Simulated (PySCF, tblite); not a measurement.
# CH₃Br₃Si: bond homolysis, part 3 of 4

tblite 0.8.0 and PySCF 2.14.0. Atoms count from 0. Earlier steps stand in the parts before.

## Step 22: Single point (CBr₃ radical): M06-L/def2-SVPD

Geometry: PBE0-D3(BJ)/def2-SVP.

The job: settings as JSON, then the geometry in Å.

```
{"job": {"kind": "sp", "xc": "M06-L", "basis": "def2-SVPD", "grid": 3}, "charge": 0, "multiplicity": 2}
C     -1.065798     0.459231    -0.133330
Br    -2.078523    -0.720421     0.890120
Br    -1.111313     0.279254    -1.985478
Br    -0.687843     2.138017     0.576597
```

The program printed:

```text
coarse grid: 27176 points
cycle   1  E = -7759.2445125345  dE = -2.724e+00  |g| = 1.427e-01  |ddm| = 2.124e+00
cycle   2  E = -7759.2351915195  dE =  9.321e-03  |g| = 1.907e-01  |ddm| = 4.249e-01
cycle   3  E = -7759.2497032298  dE = -1.451e-02  |g| = 8.934e-02  |ddm| = 2.713e-01
cycle   4  E = -7759.2537766714  dE = -4.073e-03  |g| = 1.053e-02  |ddm| = 9.024e-02
cycle   5  E = -7759.2538647865  dE = -8.812e-05  |g| = 4.914e-03  |ddm| = 2.762e-02
cycle   6  E = -7759.2538831986  dE = -1.841e-05  |g| = 1.571e-03  |ddm| = 8.390e-03
cycle   7  E = -7759.2538859727  dE = -2.774e-06  |g| = 5.449e-04  |ddm| = 4.982e-03
final grid: 75392 points
cycle   8  E = -7759.2619379649  dE = -2.021e-06  |g| = 6.782e-04  |ddm| = 9.545e-03
cycle   9  E = -7759.2619372065  dE =  7.584e-07  |g| = 1.370e-03  |ddm| = 2.729e-03
cycle  10  E = -7759.2619382505  dE = -1.044e-06  |g| = 2.384e-04  |ddm| = 1.458e-03
cycle  11  E = -7759.2619382805  dE = -2.994e-08  |g| = 4.957e-05  |ddm| = 3.869e-04
cycle  12  E = -7759.2619382824  dE = -1.912e-09  |g| = 2.808e-05  |ddm| = 1.325e-04
converged SCF energy = -7759.2619382824
```

Wall time 16 s (1 thread of Arm Neoverse V2, shared host).

## Step 23: Single point (CH2Br3Si radical): M06-L/def2-SVPD

Geometry: PBE0-D3(BJ)/def2-SVP.

The job: settings as JSON, then the geometry in Å.

```
{"job": {"kind": "sp", "xc": "M06-L", "basis": "def2-SVPD", "grid": 3}, "charge": 0, "multiplicity": 2}
Si     0.896262    -0.453661     0.108336
C     -0.803413     0.399723    -0.119263
Br    -1.706035    -0.394368    -1.643153
Br    -0.527095     2.303343    -0.434279
Br    -1.854223     0.145616     1.492651
H      1.564534     0.151011     1.299932
H      1.681985    -0.268170    -1.148704
```

The program printed:

```text
coarse grid: 38536 points
cycle   1  E = -8049.8359265021  dE = -2.846e+00  |g| = 1.800e-01  |ddm| = 2.567e+00
cycle   2  E = -8049.7925983055  dE =  4.333e-02  |g| = 3.375e-01  |ddm| = 6.800e-01
cycle   3  E = -8049.8499342547  dE = -5.734e-02  |g| = 7.794e-02  |ddm| = 4.427e-01
cycle   4  E = -8049.8528583987  dE = -2.924e-03  |g| = 1.224e-02  |ddm| = 9.745e-02
cycle   5  E = -8049.8529315271  dE = -7.313e-05  |g| = 5.893e-03  |ddm| = 3.881e-02
cycle   6  E = -8049.8529555244  dE = -2.400e-05  |g| = 3.033e-03  |ddm| = 1.702e-02
cycle   7  E = -8049.8529613993  dE = -5.875e-06  |g| = 9.514e-04  |ddm| = 6.957e-03
final grid: 114192 points
cycle   8  E = -8049.8623464117  dE = -7.443e-06  |g| = 1.370e-03  |ddm| = 2.743e-02
cycle   9  E = -8049.8623454329  dE =  9.787e-07  |g| = 1.932e-03  |ddm| = 5.226e-03
cycle  10  E = -8049.8623472886  dE = -1.856e-06  |g| = 5.418e-04  |ddm| = 3.091e-03
cycle  11  E = -8049.8623474367  dE = -1.481e-07  |g| = 1.310e-04  |ddm| = 7.045e-04
cycle  12  E = -8049.8623474445  dE = -7.876e-09  |g| = 6.452e-05  |ddm| = 3.150e-04
converged SCF energy = -8049.8623474445
```

It took 31 s on 1 thread of Arm Neoverse V2, shared host; peak memory 0.73 GiB.

## Step 24: Single point (H radical): M06-L/def2-SVPD

Geometry: atom.

The job: settings as JSON, then the geometry in Å.

```
{"job": {"kind": "sp", "xc": "M06-L", "basis": "def2-SVPD", "grid": 3}, "charge": 0, "multiplicity": 2}
H      0.000000     0.000000     0.000000
```

The program printed:

```text
coarse grid: 2472 points
cycle   1  E = -0.5009284809  dE = -5.835e-02  |g| = 2.272e-02  |ddm| = 4.455e-01
cycle   2  E = -0.5017267117  dE = -7.982e-04  |g| = 2.142e-03  |ddm| = 6.249e-02
cycle   3  E = -0.5017339680  dE = -7.256e-06  |g| = 3.100e-05  |ddm| = 6.506e-03
final grid: 9808 points
cycle   4  E = -0.5017341535  dE = -1.663e-09  |g| = 3.538e-06  |ddm| = 8.967e-05
converged SCF energy = -0.5017341535
```

It took 0.06 s on 1 thread of Arm Neoverse V2, shared host.

## Step 25: Bond homolysis: M06-L/def2-SVPD

This step combines the energies above: geometries from PBE0-D3(BJ)/def2-SVP, zero-point and thermal terms from GFN2-xTB.

The job: settings as JSON, then the geometry in Å.

```
{"job": {"kind": "bd", "cap": 8, "geom": {"xc": "PBE0", "basis": "def2-SVP", "d3": "d3bj", "grid": 1}, "level": {"xc": "M06-L", "basis": "def2-SVPD", "grid": 3}}, "charge": 0, "multiplicity": 1}
Si     0.936695    -0.400334     0.103223
C     -0.812029     0.353029    -0.101719
Br    -1.685626    -0.498351    -1.611693
Br    -0.641803     2.260190    -0.416678
Br    -1.824121     0.032032     1.523480
H      0.774812    -1.861303     0.341092
H      1.582734     0.267573     1.266906
H      1.690710    -0.138933    -1.154065
```

Output (the driver's rows laid out field by field):

```text
homolysis bond by bond, M06-L/def2-SVPD // PBE0-D3(BJ)/def2-SVP

row 1
  atoms                   1 2
  elements                C Br
  length                  1.9411
  fragments               formula CH3Br2Si, charge 0, multiplicity 2, smiles [SiH3][C](Br)Br, kept yes, pieces 1, point_group Cs, largest_spin C 0.811; formula Br, charge 0, multiplicity 2, smiles [Br], kept yes, pieces 1
  electronic              217.17
  zero_kelvin             212.81
  enthalpy                214.72
  free_energy             168.37

row 2
  atoms                   0 1
  elements                Si C
  length                  1.9151
  fragments               formula H3Si, charge 0, multiplicity 2, smiles [SiH3], kept yes, pieces 1, point_group C3v, largest_spin Si 1.032; formula CBr3, charge 0, multiplicity 2, smiles Br[C](Br)Br, kept yes, pieces 1, point_group C3v, largest_spin C 0.779
  electronic              315.76
  zero_kelvin             303.91
  enthalpy                306.58
  free_energy             256.0

row 3
  atoms                   0 5
  elements                Si H
  length                  1.489
  fragments               formula CH2Br3Si, charge 0, multiplicity 2, smiles [SiH2]C(Br)(Br)Br, kept yes, pieces 1, point_group Cs, largest_spin Si 0.932; formula H, charge 0, multiplicity 2, smiles [H], kept yes, pieces 1
  electronic              402.31
  zero_kelvin             377.29
  enthalpy                383.53
  free_energy             344.65
```

Run time: 91 s. Hardware: 1 thread of Arm Neoverse V2, shared host.

Some single points behind these values are not shown above.

Dissociation energies (kJ/mol, gas phase, 298 K for the thermal columns):

| bond | fragments | electronic | enthalpy | free energy |
| --- | --- | --- | --- | --- |
| C1–Br2 | [SiH3][C](Br)Br + [Br] | 217.2 | 214.7 | 168.4 |
| Si0–C1 | [SiH3] + Br[C](Br)Br | 315.8 | 306.6 | 256.0 |
| Si0–H5 | [SiH2]C(Br)(Br)Br + [H] | 402.3 | 383.5 | 344.6 |

## Step 26: Single point (CH₃Br₃Si): CAM-B3LYP/ma-def2-SVP

Geometry: PBE0-D3(BJ)/def2-SVP.

The job: settings as JSON, then the geometry in Å.

```
{"job": {"kind": "sp", "xc": "CAM-B3LYP", "basis": "ma-def2-SVP", "grid": 2}, "charge": 0, "multiplicity": 1}
Si     0.936695    -0.400334     0.103223
C     -0.812029     0.353029    -0.101719
Br    -1.685626    -0.498351    -1.611693
Br    -0.641803     2.260190    -0.416678
Br    -1.824121     0.032032     1.523480
H      0.774812    -1.861303     0.341092
H      1.582734     0.267573     1.266906
H      1.690710    -0.138933    -1.154065
```

The program printed:

```text
coarse grid: 41008 points
cycle   1  E = -8051.0495301848  dE = -2.772e+00  |g| = 5.936e-01  |ddm| = 3.168e+00
cycle   2  E = -8050.8960615386  dE =  1.535e-01  |g| = 1.017e+00  |ddm| = 1.484e+00
cycle   3  E = -8051.1486410180  dE = -2.526e-01  |g| = 6.753e-02  |ddm| = 9.552e-01
cycle   4  E = -8051.1491607523  dE = -5.197e-04  |g| = 2.810e-02  |ddm| = 1.039e-01
cycle   5  E = -8051.1493199688  dE = -1.592e-04  |g| = 3.515e-03  |ddm| = 4.546e-02
cycle   6  E = -8051.1493292013  dE = -9.232e-06  |g| = 1.281e-03  |ddm| = 1.709e-02
final grid: 78472 points
cycle   7  E = -8051.1492259560  dE = -8.806e-07  |g| = 8.494e-04  |ddm| = 5.075e-03
cycle   8  E = -8051.1492261018  dE = -1.458e-07  |g| = 7.156e-04  |ddm| = 2.527e-03
cycle   9  E = -8051.1492261707  dE = -6.893e-08  |g| = 1.205e-04  |ddm| = 8.708e-04
cycle  10  E = -8051.1492261780  dE = -7.292e-09  |g| = 1.034e-04  |ddm| = 3.559e-04
cycle  11  E = -8051.1492261828  dE = -4.822e-09  |g| = 1.630e-05  |ddm| = 3.260e-04
converged SCF energy = -8051.1492261828
```

It took 9.9 s on 1 thread of Arm Neoverse V2, shared host; peak memory 0.76 GiB.

## Step 27: Single point (CH3Br2Si radical): CAM-B3LYP/ma-def2-SVP

Geometry: PBE0-D3(BJ)/def2-SVP.

The job: settings as JSON, then the geometry in Å.

```
{"job": {"kind": "sp", "xc": "CAM-B3LYP", "basis": "ma-def2-SVP", "grid": 2}, "charge": 0, "multiplicity": 2}
Si     1.001608    -0.342707     0.200527
C     -0.654738     0.519541     0.173343
Br    -0.865963     2.147642    -0.703517
Br    -2.070940    -0.099472     1.212277
H      0.766615    -1.800580     0.406773
H      1.849610     0.181080     1.315873
H      1.687088    -0.085024    -1.098400
```

The program printed:

```text
coarse grid: 33672 points
cycle   1  E = -5477.1045261998  dE = -1.877e+00  |g| = 2.524e-01  |ddm| = 2.014e+00
cycle   2  E = -5477.0895133509  dE =  1.501e-02  |g| = 3.095e-01  |ddm| = 5.485e-01
cycle   3  E = -5477.1395854672  dE = -5.007e-02  |g| = 5.069e-02  |ddm| = 3.345e-01
cycle   4  E = -5477.1407367577  dE = -1.151e-03  |g| = 1.518e-02  |ddm| = 6.373e-02
cycle   5  E = -5477.1409314368  dE = -1.947e-04  |g| = 3.673e-03  |ddm| = 3.299e-02
cycle   6  E = -5477.1409600810  dE = -2.864e-05  |g| = 1.513e-03  |ddm| = 1.362e-02
cycle   7  E = -5477.1409653648  dE = -5.284e-06  |g| = 4.884e-04  |ddm| = 6.385e-03
final grid: 65400 points
cycle   8  E = -5477.1409306031  dE = -3.987e-07  |g| = 3.119e-04  |ddm| = 1.824e-03
cycle   9  E = -5477.1409307017  dE = -9.865e-08  |g| = 3.079e-04  |ddm| = 8.597e-04
cycle  10  E = -5477.1409307566  dE = -5.488e-08  |g| = 1.017e-04  |ddm| = 4.123e-04
cycle  11  E = -5477.1409307797  dE = -2.307e-08  |g| = 6.295e-05  |ddm| = 3.889e-04
cycle  12  E = -5477.1409307857  dE = -6.003e-09  |g| = 1.053e-05  |ddm| = 2.609e-04
converged SCF energy = -5477.1409307857
```

Run time: 9.4 s. Hardware: 1 thread of Arm Neoverse V2, shared host; peak memory 0.58 GiB.

## Step 28: Single point (SiH3 radical): CAM-B3LYP/ma-def2-SVP

Geometry: PBE0-D3(BJ)/def2-SVP.

The job: settings as JSON, then the geometry in Å.

```
{"job": {"kind": "sp", "xc": "CAM-B3LYP", "basis": "ma-def2-SVP", "grid": 2}, "charge": 0, "multiplicity": 2}
Si     0.943525    -0.393987     0.094959
H      0.762698    -1.859885     0.320520
H      1.603801     0.258613     1.265655
H      1.693054    -0.127345    -1.169746
```

The program printed:

```text
coarse grid: 3488 points
cycle   1  E = -291.0922751578  dE = -2.627e-01  |g| = 7.865e-02  |ddm| = 1.137e+00
cycle   2  E = -291.0979112879  dE = -5.636e-03  |g| = 2.570e-02  |ddm| = 1.469e-01
cycle   3  E = -291.0985405872  dE = -6.293e-04  |g| = 7.240e-03  |ddm| = 5.887e-02
cycle   4  E = -291.0986220656  dE = -8.148e-05  |g| = 1.149e-03  |ddm| = 1.879e-02
cycle   5  E = -291.0986255891  dE = -3.523e-06  |g| = 2.593e-04  |ddm| = 4.473e-03
final grid: 28048 points
cycle   6  E = -291.1352896363  dE = -7.520e-07  |g| = 1.287e-04  |ddm| = 1.848e-03
cycle   7  E = -291.1352896563  dE = -2.000e-08  |g| = 4.042e-05  |ddm| = 3.541e-04
cycle   8  E = -291.1352896588  dE = -2.538e-09  |g| = 1.717e-05  |ddm| = 1.049e-04
converged SCF energy = -291.1352896588
```

Run time: 0.36 s. Hardware: 1 thread of Arm Neoverse V2, shared host.

## Step 29: Single point (CBr₃ radical): CAM-B3LYP/ma-def2-SVP

Geometry: PBE0-D3(BJ)/def2-SVP.

The job: settings as JSON, then the geometry in Å.

```
{"job": {"kind": "sp", "xc": "CAM-B3LYP", "basis": "ma-def2-SVP", "grid": 2}, "charge": 0, "multiplicity": 2}
C     -1.065798     0.459231    -0.133330
Br    -2.078523    -0.720421     0.890120
Br    -1.111313     0.279254    -1.985478
Br    -0.687843     2.138017     0.576597
```

The program printed:

```text
coarse grid: 27176 points
cycle   1  E = -7759.8144359585  dE = -2.629e+00  |g| = 3.800e-01  |ddm| = 1.949e+00
cycle   2  E = -7759.7144816570  dE =  9.995e-02  |g| = 5.998e-01  |ddm| = 9.847e-01
cycle   3  E = -7759.8942843505  dE = -1.798e-01  |g| = 5.667e-02  |ddm| = 5.722e-01
cycle   4  E = -7759.8955611643  dE = -1.277e-03  |g| = 2.119e-02  |ddm| = 9.995e-02
cycle   5  E = -7759.8961821031  dE = -6.209e-04  |g| = 6.518e-03  |ddm| = 8.737e-02
cycle   6  E = -7759.8963921972  dE = -2.101e-04  |g| = 2.673e-03  |ddm| = 6.960e-02
cycle   7  E = -7759.8964259682  dE = -3.377e-05  |g| = 8.943e-04  |ddm| = 3.389e-02
cycle   8  E = -7759.8964275648  dE = -1.597e-06  |g| = 3.009e-04  |ddm| = 5.635e-03
final grid: 50432 points
cycle   9  E = -7759.8963671880  dE = -1.413e-07  |g| = 1.832e-04  |ddm| = 1.531e-03
cycle  10  E = -7759.8963672253  dE = -3.736e-08  |g| = 2.072e-04  |ddm| = 8.838e-04
cycle  11  E = -7759.8963672501  dE = -2.475e-08  |g| = 5.916e-05  |ddm| = 3.308e-04
cycle  12  E = -7759.8963672594  dE = -9.348e-09  |g| = 4.264e-05  |ddm| = 3.559e-04
converged SCF energy = -7759.8963672594
```

Wall time 9.2 s (1 thread of Arm Neoverse V2, shared host).

## Step 30: Single point (CH2Br3Si radical): CAM-B3LYP/ma-def2-SVP

Geometry: PBE0-D3(BJ)/def2-SVP.

The job: settings as JSON, then the geometry in Å.

```
{"job": {"kind": "sp", "xc": "CAM-B3LYP", "basis": "ma-def2-SVP", "grid": 2}, "charge": 0, "multiplicity": 2}
Si     0.896262    -0.453661     0.108336
C     -0.803413     0.399723    -0.119263
Br    -1.706035    -0.394368    -1.643153
Br    -0.527095     2.303343    -0.434279
Br    -1.854223     0.145616     1.492651
H      1.564534     0.151011     1.299932
H      1.681985    -0.268170    -1.148704
```

The program printed:

```text
coarse grid: 38536 points
cycle   1  E = -8050.3922102364  dE = -2.719e+00  |g| = 4.218e-01  |ddm| = 2.290e+00
cycle   2  E = -8050.2391778604  dE =  1.530e-01  |g| = 7.260e-01  |ddm| = 1.151e+00
cycle   3  E = -8050.4978619340  dE = -2.587e-01  |g| = 5.026e-02  |ddm| = 6.872e-01
cycle   4  E = -8050.4988894600  dE = -1.028e-03  |g| = 2.088e-02  |ddm| = 9.664e-02
cycle   5  E = -8050.4991947983  dE = -3.053e-04  |g| = 3.785e-03  |ddm| = 5.104e-02
cycle   6  E = -8050.4992295696  dE = -3.477e-05  |g| = 1.603e-03  |ddm| = 2.171e-02
cycle   7  E = -8050.4992340801  dE = -4.511e-06  |g| = 5.489e-04  |ddm| = 7.085e-03
final grid: 73104 points
cycle   8  E = -8050.4991482650  dE = -5.658e-07  |g| = 3.838e-04  |ddm| = 2.442e-03
cycle   9  E = -8050.4991484287  dE = -1.637e-07  |g| = 3.135e-04  |ddm| = 1.312e-03
cycle  10  E = -8050.4991484812  dE = -5.250e-08  |g| = 9.824e-05  |ddm| = 5.078e-04
cycle  11  E = -8050.4991485150  dE = -3.385e-08  |g| = 9.744e-05  |ddm| = 7.630e-04
cycle  12  E = -8050.4991485227  dE = -7.625e-09  |g| = 1.116e-05  |ddm| = 2.679e-04
converged SCF energy = -8050.4991485227
```

Wall time 18 s (1 thread of Arm Neoverse V2, shared host); peak memory 0.74 GiB.

## Step 31: Single point (H radical): CAM-B3LYP/ma-def2-SVP

Geometry: atom.

The job: settings as JSON, then the geometry in Å.

```
{"job": {"kind": "sp", "xc": "CAM-B3LYP", "basis": "ma-def2-SVP", "grid": 2}, "charge": 0, "multiplicity": 2}
H      0.000000     0.000000     0.000000
```

The program printed:

```text
coarse grid: 624 points
cycle   1  E = -0.4945807059  dE = -9.874e-02  |g| = 4.919e-02  |ddm| = 4.693e-01
cycle   2  E = -0.4978578203  dE = -3.277e-03  |g| = 8.189e-03  |ddm| = 1.106e-01
cycle   3  E = -0.4979504849  dE = -9.266e-05  |g| = 4.042e-05  |ddm| = 2.210e-02
cycle   4  E = -0.4979504868  dE = -1.895e-09  |g| = 1.618e-05  |ddm| = 6.515e-05
final grid: 5376 points
cycle   5  E = -0.4979515263  dE = -5.102e-11  |g| = 9.975e-07  |ddm| = 1.387e-05
converged SCF energy = -0.4979515263
```

Wall time 0.04 s (1 thread of Arm Neoverse V2, shared host).

## Step 32: Bond homolysis: CAM-B3LYP/ma-def2-SVP

This step combines the energies above: geometries from PBE0-D3(BJ)/def2-SVP, zero-point and thermal terms from GFN2-xTB.

The job: settings as JSON, then the geometry in Å.

```
{"job": {"kind": "bd", "cap": 8, "geom": {"xc": "PBE0", "basis": "def2-SVP", "d3": "d3bj", "grid": 1}, "level": {"xc": "CAM-B3LYP", "basis": "ma-def2-SVP"}}, "charge": 0, "multiplicity": 1}
Si     0.936695    -0.400334     0.103223
C     -0.812029     0.353029    -0.101719
Br    -1.685626    -0.498351    -1.611693
Br    -0.641803     2.260190    -0.416678
Br    -1.824121     0.032032     1.523480
H      0.774812    -1.861303     0.341092
H      1.582734     0.267573     1.266906
H      1.690710    -0.138933    -1.154065
```

Output (the driver's rows laid out field by field):

```text
homolysis bond by bond, CAM-B3LYP/ma-def2-SVP // PBE0-D3(BJ)/def2-SVP

row 1
  atoms                   1 2
  elements                C Br
  length                  1.9411
  fragments               formula CH3Br2Si, charge 0, multiplicity 2, smiles [SiH3][C](Br)Br, kept yes, pieces 1, point_group Cs, largest_spin C 0.833; formula Br, charge 0, multiplicity 2, smiles [Br], kept yes, pieces 1
  electronic              208.72
  zero_kelvin             204.36
  enthalpy                206.27
  free_energy             159.92

row 2
  atoms                   0 1
  elements                Si C
  length                  1.9151
  fragments               formula H3Si, charge 0, multiplicity 2, smiles [SiH3], kept yes, pieces 1, point_group C3v, largest_spin Si 0.983; formula CBr3, charge 0, multiplicity 2, smiles Br[C](Br)Br, kept yes, pieces 1, point_group C3v, largest_spin C 0.81
  electronic              308.68
  zero_kelvin             296.83
  enthalpy                299.49
  free_energy             248.92

row 3
  atoms                   0 5
  elements                Si H
  length                  1.489
  fragments               formula CH2Br3Si, charge 0, multiplicity 2, smiles [SiH2]C(Br)(Br)Br, kept yes, pieces 1, point_group Cs, largest_spin Si 0.903; formula H, charge 0, multiplicity 2, smiles [H], kept yes, pieces 1
  electronic              399.41
  zero_kelvin             374.38
  enthalpy                380.63
  free_energy             341.75
```

Run time: 48 s. Hardware: 1 thread of Arm Neoverse V2, shared host.

Some single points behind these values are not shown above.

Dissociation energies (kJ/mol, gas phase, 298 K for the thermal columns):

| bond | fragments | electronic | enthalpy | free energy |
| --- | --- | --- | --- | --- |
| C1–Br2 | [SiH3][C](Br)Br + [Br] | 208.7 | 206.3 | 159.9 |
| Si0–C1 | [SiH3] + Br[C](Br)Br | 308.7 | 299.5 | 248.9 |
| Si0–H5 | [SiH2]C(Br)(Br)Br + [H] | 399.4 | 380.6 | 341.8 |

[end of part 3 of 4]
